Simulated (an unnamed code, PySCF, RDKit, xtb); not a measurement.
# CH6AlLiOSi: a search for the lowest isomer, part 2 of 3

Given the formula CH6AlLiOSi and nothing else, which arrangement of the atoms is the most stable in the gas at 1000 K, and what are its properties?

xtb, the unnamed code and PySCF; isolated molecules. Earlier steps stand in the parts before.

## (7) Vibrations and thermal terms

The lowest few in one piece go on as finalists. Harmonic vibrations at B3LYP/6-31G* test each finalist and give the zero-point energy and the thermal terms. The first, c307b:

input.yaml

```yaml
crystal:
  periodic: [false, false, false]
  atoms:
    - {symbol: C, position_ang: [0.666618, -1.062887, -0.972165]}
    - {symbol: Al, position_ang: [2.181739, -0.260804, 0.094805]}
    - {symbol: Li, position_ang: [1.638772, 2.171826, 0.602048]}
    - {symbol: O, position_ang: [0.811891, 0.667899, 1.044554]}
    - {symbol: Si, position_ang: [-0.440121, -0.101827, 0.193180]}
    - {symbol: H, position_ang: [-1.307750, 0.946179, -0.436212]}
    - {symbol: H, position_ang: [-1.295720, -0.901774, 1.114891]}
    - {symbol: H, position_ang: [0.572806, -2.152467, -0.922600]}
    - {symbol: H, position_ang: [0.590581, -0.751670, -2.019818]}
    - {symbol: H, position_ang: [2.843675, 1.199760, -0.445315]}
    - {symbol: H, position_ang: [3.253825, -1.100288, 0.924190]}
basis:
  gaussian: {orbitals: 6-31G_st_-spherical.json}
hamiltonian: {xc: {name: B3LYP}}
scf: {lower_state_search: "off"}
phonons: {}
```

The basis set 6-31G* is read from a file made from the Basis Set Exchange's data (not shown).

On the command line:

```console
$ dft run input.yaml --threads 2 --pin off --max-ram 4350MiB --events-out events.jsonl --progress --plain --runs-dir runs
```

The log of the run, shortened:

```text
Warning: RAYON_NUM_THREADS=2 ignored (pool sized by the plan → 2); use --threads N
Functional definition: B3LYP
  name "B3LYP"
[...]
1003 factors; integrals over basis functions are off by at most 5.6e-4 eV
[...]
mean field -17864.72130727 eV, -656.5163988990 hartree, gradient 3.8e-6 eV, S^2 0.000000; 0 other end points of the search recorded, 0 dependent functions left out
[...]
Atom 10 at     3.253825    -1.100288     0.924190 Å, force    -0.000227     0.000640    -0.000389 eV/Å
Dipole moment:    -0.062232     0.974991    -0.027001 e Å
Vibrations: 116.26 154.83 362.57 412.09 423.12 471.44 487.24 530.57 594.70 640.50 682.21 706.96 735.91 751.88 853.47 891.84 917.28 930.19 994.86 1007.45 1433.93 1534.03 1904.33 2176.28 2227.41 3078.67 3131.97 cm⁻¹, zero-point energy 1.745199 eV
Checks for a lower state left out: stability, starts, cluster_reference, orbital_swaps, neighbouring_geometries, increment
```

It took 1.9 min on 2 threads of Intel Xeon Platinum 8375C at 2.90GHz (Ice Lake), shared host.

## (8) c967a is a saddle point: moving off it

The lowest mode of c967a is imaginary, 32i cm⁻¹. The structure is pushed 0.25 Å along it and relaxed again.

input.yaml

```yaml
crystal:
  periodic: [false, false, false]
  atoms:
    - {symbol: C, position_ang: [-0.383544, 1.453181, 0.179446]}
    - {symbol: Al, position_ang: [1.203207, 0.284521, -0.035091]}
    - {symbol: Li, position_ang: [4.373222, 1.264563, 0.013639]}
    - {symbol: O, position_ang: [2.772071, 0.889161, 0.013225]}
    - {symbol: Si, position_ang: [0.936721, -2.167928, -0.367562]}
    - {symbol: H, position_ang: [-0.235457, 2.146665, 1.046962]}
    - {symbol: H, position_ang: [-1.330736, 0.882065, 0.324652]}
    - {symbol: H, position_ang: [-0.512652, 2.091098, -0.744722]}
    - {symbol: H, position_ang: [-0.476210, -2.617310, -0.622495]}
    - {symbol: H, position_ang: [1.745565, -2.691969, -1.523570]}
    - {symbol: H, position_ang: [1.397811, -2.964150, 0.817142]}
basis:
  gaussian:
    orbitals: 6-31G_st_-spherical.json
total_charge: 0
magnetization:
  spin_polarized: false
hamiltonian:
  xc: {name: B3LYP}
scf:
  lower_state_search: "off"
relax:
  f_tol: 0.003
```

The basis set 6-31G* is read from a file made from the Basis Set Exchange's data (not shown).

On the command line:

```console
$ dft run input.yaml --threads 2 --pin off --max-ram 4350MiB --events-out events.jsonl --progress --plain --runs-dir runs
```

The log of the run, shortened:

```text
Warning: RAYON_NUM_THREADS=2 ignored (pool sized by the plan → 2); use --threads N
[...]
[... 2 set-up lines as earlier in the session ...]
[...]
1002 factors; integrals over basis functions are off by at most 6.0e-4 eV
[...]
mean field -17863.85133276 eV, -656.4844279255 hartree, gradient 1.0e-6 eV, S^2 0.000000; 0 other end points of the search recorded, 0 dependent functions left out
[...]
Atom 7 at    -0.968287     1.432384    -0.765240 Å, force    -0.000236     0.000007    -0.000612 eV/Å
Atom 8 at    -0.487616    -2.565654    -0.692104 Å, force     0.000042    -0.000125     0.000126 eV/Å
Atom 9 at     1.686708    -2.584347    -1.666136 Å, force    -0.000322    -0.000296    -0.000012 eV/Å
Atom 10 at     1.425808    -2.997286     0.658194 Å, force     0.000119    -0.000072    -0.000269 eV/Å
Dipole moment:     1.277582     0.675286     0.184156 e Å
Checks for a lower state left out: stability, starts, cluster_reference, orbital_swaps, neighbouring_geometries, increment
```

It took 1.8 min on 2 threads of Intel Xeon Platinum 8375C at 2.90GHz (Ice Lake), shared host.

The energy changes by -0.07 kcal/mol.

## (9) Thermal terms of the finalists

At 1000 K and 1 atm, ideal gas, rigid rotor and harmonic oscillator:

```
label                            SMILES     spin  point group  lowest mode (cm⁻¹)  zero-point (kcal/mol)  G − E (kcal/mol)
c307b  [H]1[Li][O]2[SiH2][CH2][AlH]12 ‡  singlet           C1                 116                   40.2             -54.7
c967a          [Li][O][Al]([CH3])[SiH3]  singlet           C1                  24                   40.7             -72.4
c421b           [Li][O][AlH][CH2][SiH3]  singlet           C1                  26                   39.6             -68.6
```

Chiral structures get −RT ln 2 for their mirror image.

‡ marks the bonded skeleton alone, with all bonds drawn single: no Lewis structure was assigned that passes a check against the bond lengths.

## (10) Energies at the top level

Each finalist gets a single point at CCSD(T)/def2-SVP + MP2/def2-TZVPP - MP2/def2-SVP.

c307b, CCSD(T)/def2-SVP:

input.yaml

```yaml
basis:
  gaussian:
    orbitals: def2-SVP
crystal:
  periodic: [false, false, false]
  atoms:
    - {symbol: C, position_ang: [0.666618, -1.062887, -0.972165]}
    - {symbol: Al, position_ang: [2.181739, -0.260804, 0.094805]}
    - {symbol: Li, position_ang: [1.638772, 2.171826, 0.602048]}
    - {symbol: O, position_ang: [0.811891, 0.667899, 1.044554]}
    - {symbol: Si, position_ang: [-0.440121, -0.101827, 0.193180]}
    - {symbol: H, position_ang: [-1.307750, 0.946179, -0.436212]}
    - {symbol: H, position_ang: [-1.295720, -0.901774, 1.114891]}
    - {symbol: H, position_ang: [0.572806, -2.152467, -0.922600]}
    - {symbol: H, position_ang: [0.590581, -0.751670, -2.019818]}
    - {symbol: H, position_ang: [2.843675, 1.199760, -0.445315]}
    - {symbol: H, position_ang: [3.253825, -1.100288, 0.924190]}
correlation:
  method: ccsd_t
  frozen_orbitals: {Al: 5, O: 1, Si: 5, H: 0, Li: 0, C: 1}
```

On the command line:

```console
$ dft run input.yaml --threads 2 --pin off --max-ram 4350MiB --events-out events.jsonl --progress --plain --runs-dir runs
```

The log of the run, shortened:

```text
Warning: RAYON_NUM_THREADS=2 ignored (pool sized by the plan → 2); use --threads N
Functional definition: HF
  name "HF"
[...]
1036 factors; integrals over basis functions are off by at most 1.3e-3 eV
[...]
mean field -17806.90542496 eV, -654.3917044132 hartree, gradient 8.1e-6 eV, S^2 0.000000; 0 other end points of the search recorded, 0 dependent functions left out
12 core orbitals not correlated: weight in the atoms' cores, before any rotation towards them, 1.000 or more for the frozen orbitals, at most 0.000 for the correlated occupied ones
reference -17806.90542496 eV, -654.3917044132 hartree; 13, 13 occupied and 78, 78 virtual orbitals, 1036 factors
second order -13.89632274 eV of doubles, -0.00000000 eV of singles
cycle   1  -14.59482734 eV  change   -7.0e-1 eV  update   9.8e-2
[...]
cycle   9  -15.13763829 eV  change   -1.1e-5 eV  update   2.0e-5
perturbative correction -0.40508697 eV, -0.0148866715 hartree
Total energy: -17822.44815022 eV, -654.9628890313 hartree
```

Run time: 4.2 s. Hardware: 2 threads of Intel Xeon Platinum 8375C at 2.90GHz (Ice Lake), shared host.

## (11) c307b at MP2/def2-TZVPP

Changes to input.yaml since step 10:

```diff
@@ -1,4 +1 @@
-basis:
-  gaussian:
-    orbitals: def2-SVP
 crystal:
@@ -17,4 +14,7 @@
     - {symbol: H, position_ang: [3.253825, -1.100288, 0.924190]}
+basis:
+  gaussian:
+    orbitals: def2-TZVPP
 correlation:
-  method: ccsd_t
+  method: mp2
   frozen_orbitals: {Al: 5, O: 1, Si: 5, H: 0, Li: 0, C: 1}
```

On the command line:

```console
$ dft run input.yaml --threads 2 --pin off --max-ram 4350MiB --events-out events.jsonl --progress --plain --runs-dir runs
```

The log of the run, shortened:

```text
Warning: RAYON_NUM_THREADS=2 ignored (pool sized by the plan → 2); use --threads N
[... 2 set-up lines as earlier in the session ...]
[...]
1480 factors; integrals over basis functions are off by at most 9.5e-4 eV
[...]
mean field -17815.97563188 eV, -654.7250283696 hartree, gradient 1.3e-6 eV, S^2 0.000000; 0 other end points of the search recorded, 0 dependent functions left out
12 core orbitals not correlated: weight in the atoms' cores, before any rotation towards them, 1.000 or more for the frozen orbitals, at most 0.000 for the correlated occupied ones
reference -17815.97563188 eV, -654.7250283696 hartree; 13, 13 occupied and 224, 224 virtual orbitals, 1480 factors
second order -18.27334716 eV of doubles, -0.00000000 eV of singles
Total energy: -17834.24897904 eV, -655.3965614914 hartree
```

Wall time 4.2 s (2 threads of Intel Xeon Platinum 8375C at 2.90GHz (Ice Lake), shared host); peak memory 0.63 GiB.

## (12) c967a at CCSD(T)/def2-SVP

input.yaml

```yaml
crystal:
  periodic: [false, false, false]
  atoms:
    - {symbol: C, position_ang: [-0.373737, 1.449381, 0.158776]}
    - {symbol: Al, position_ang: [1.224671, 0.293747, 0.011754]}
    - {symbol: Li, position_ang: [4.404315, 1.207361, 0.331741]}
    - {symbol: O, position_ang: [2.802331, 0.860131, 0.193894]}
    - {symbol: Si, position_ang: [0.925658, -2.127914, -0.457160]}
    - {symbol: H, position_ang: [-0.107829, 2.493149, 0.365879]}
    - {symbol: H, position_ang: [-1.042023, 1.108946, 0.962029]}
    - {symbol: H, position_ang: [-0.968287, 1.432384, -0.765240]}
    - {symbol: H, position_ang: [-0.487616, -2.565654, -0.692104]}
    - {symbol: H, position_ang: [1.686708, -2.584347, -1.666136]}
    - {symbol: H, position_ang: [1.425808, -2.997286, 0.658194]}
basis:
  gaussian:
    orbitals: def2-SVP
total_charge: 0
correlation:
  method: ccsd_t
  frozen_orbitals: {Al: 5, O: 1, Si: 5, H: 0, Li: 0, C: 1}
```

On the command line:

```console
$ dft run input.yaml --threads 2 --pin off --max-ram 4350MiB --events-out events.jsonl --progress --plain --runs-dir runs
```

The log of the run, shortened:

```text
Warning: RAYON_NUM_THREADS=2 ignored (pool sized by the plan → 2); use --threads N
[... 2 set-up lines as earlier in the session ...]
[...]
1039 factors; integrals over basis functions are off by at most 1.1e-3 eV
[...]
mean field -17805.89554198 eV, -654.3545918982 hartree, gradient 1.4e-6 eV, S^2 0.000000; 0 other end points of the search recorded, 0 dependent functions left out
12 core orbitals not correlated: weight in the atoms' cores, before any rotation towards them, 1.000 or more for the frozen orbitals, at most 0.000 for the correlated occupied ones
reference -17805.89554198 eV, -654.3545918982 hartree; 13, 13 occupied and 78, 78 virtual orbitals, 1039 factors
second order -13.93323495 eV of doubles, -0.00000000 eV of singles
cycle   1  -14.61211334 eV  change   -6.8e-1 eV  update   1.2e-1
[...]
cycle  10  -15.20854795 eV  change   -5.0e-6 eV  update   1.6e-5
perturbative correction -0.40663585 eV, -0.0149435919 hartree
Total energy: -17821.51072577 eV, -654.9284393184 hartree
```

It took 4.5 s on 2 threads of Intel Xeon Platinum 8375C at 2.90GHz (Ice Lake), shared host.

## (13) Putting it together

Energies in kcal/mol from c307b; G adds the thermal terms to the CCSD(T)/def2-SVP + MP2/def2-TZVPP - MP2/def2-SVP energy.

```
label                            SMILES     spin  B3LYP/6-31G*  HF/def2-SVP  MP2/def2-SVP  CCSD(T)/def2-SVP + MP2/def2-TZVPP - MP2/def2-SVP     G  share at equilibrium     T1
c307b  [H]1[Li][O]2[SiH2][CH2][AlH]12 ‡  singlet           0.0          0.0           0.0                                               0.0   0.0                96.2 %  0.012
c967a          [Li][O][Al]([CH3])[SiH3]  singlet          19.2         23.3          22.4                                              24.5   6.8                 3.2 %  0.016
c421b           [Li][O][AlH][CH2][SiH3]  singlet          21.7         21.6          20.4                                              23.9  10.0                 0.6 %  0.015
```

‡ marks the bonded skeleton alone, with all bonds drawn single: no Lewis structure was assigned that passes a check against the bond lengths.

Lowest found: c307b, `[H]1[Li][O]2[SiH2][CH2][AlH]12` ‡, a singlet of point group C1. Bond lengths: C1–Al2 2.019 Å, Al2–O4 1.908 Å, Li3–O4 1.772 Å, C1–Si5 1.873 Å, O4–Si5 1.698 Å, Si5–H6 1.499 Å, Si5–H7 1.490 Å, C1–H8 1.095 Å, C1–H9 1.096 Å, Al2–H10 1.692 Å, Al2–H11 1.594 Å. Some angles: C1–Al2–O4 85.3°, Al2–C1–Si5 84.9°, Al2–O4–Li3 87.4°, Al2–O4–Si5 93.4°, Li3–O4–Si5 127.1°, C1–Si5–O4 96.2°, C1–Al2–H10 117.9°. H10 bridges Al2 and Li3 (1.692 and 1.869 Å).

```xyz
11

C     0.6666   -1.0629   -0.9722
Al    2.1817   -0.2608    0.0948
Li    1.6388    2.1718    0.6020
O     0.8119    0.6679    1.0446
Si   -0.4401   -0.1018    0.1932
H    -1.3077    0.9462   -0.4362
H    -1.2957   -0.9018    1.1149
H     0.5728   -2.1525   -0.9226
H     0.5906   -0.7517   -2.0198
H     2.8437    1.1998   -0.4453
H     3.2538   -1.1003    0.9242
```

‡ marks the bonded skeleton alone, with all bonds drawn single: no Lewis structure was assigned that passes a check against the bond lengths.

## (14) Density, orbitals and dipole (PBE0/def2-TZVPD)

input.yaml

```yaml
crystal:
  periodic: [false, false, false]
  atoms:
    - {symbol: C, position_ang: [0.666618, -1.062887, -0.972165]}
    - {symbol: Al, position_ang: [2.181739, -0.260804, 0.094805]}
    - {symbol: Li, position_ang: [1.638772, 2.171826, 0.602048]}
    - {symbol: O, position_ang: [0.811891, 0.667899, 1.044554]}
    - {symbol: Si, position_ang: [-0.440121, -0.101827, 0.193180]}
    - {symbol: H, position_ang: [-1.307750, 0.946179, -0.436212]}
    - {symbol: H, position_ang: [-1.295720, -0.901774, 1.114891]}
    - {symbol: H, position_ang: [0.572806, -2.152467, -0.922600]}
    - {symbol: H, position_ang: [0.590581, -0.751670, -2.019818]}
    - {symbol: H, position_ang: [2.843675, 1.199760, -0.445315]}
    - {symbol: H, position_ang: [3.253825, -1.100288, 0.924190]}
basis:
  gaussian:
    orbitals: def2-TZVPD
hamiltonian:
  xc: pbe0
output: {forces: true, orbitals: {seedname: orbitals}}
```

On the command line:

```console
$ dft run input.yaml --threads 2 --pin off --max-ram 4350MiB --events-out events.jsonl --progress --plain --runs-dir runs
```

The log of the run, shortened:

```text
Warning: RAYON_NUM_THREADS=2 ignored (pool sized by the plan → 2); use --threads N
Functional definition: PBE0
  name "PBE0"
[...]
1419 factors; their error is unknown
[...]
mean field -17855.82263596 eV, -656.1893787603 hartree, gradient 1.7e-5 eV, S^2 0.000000; 0 other end points of the search recorded, 0 dependent functions left out
[...]
reference -17855.82268944 eV, -656.1893807255 hartree; 25, 25 occupied and 209, 209 virtual orbitals, 1419 factors
[...]
Atom 6 at    -1.295720    -0.901774     1.114891 Å, force     0.033376     0.016149    -0.003704 eV/Å
Atom 7 at     0.572806    -2.152467    -0.922600 Å, force     0.004398     0.112633     0.001269 eV/Å
Atom 8 at     0.590581    -0.751670    -2.019818 Å, force     0.006128    -0.019426     0.111458 eV/Å
Atom 9 at     2.843675     1.199760    -0.445315 Å, force    -0.041722    -0.000374     0.032452 eV/Å
Atom 10 at     3.253825    -1.100288     0.924190 Å, force    -0.028122     0.010902    -0.018581 eV/Å
Dipole moment:    -0.016212     1.025842     0.010938 e Å
```

Wall time 6.6 s (2 threads of Intel Xeon Platinum 8375C at 2.90GHz (Ice Lake), shared host); peak memory 0.72 GiB.

(Part 2 of 3 ends here.)
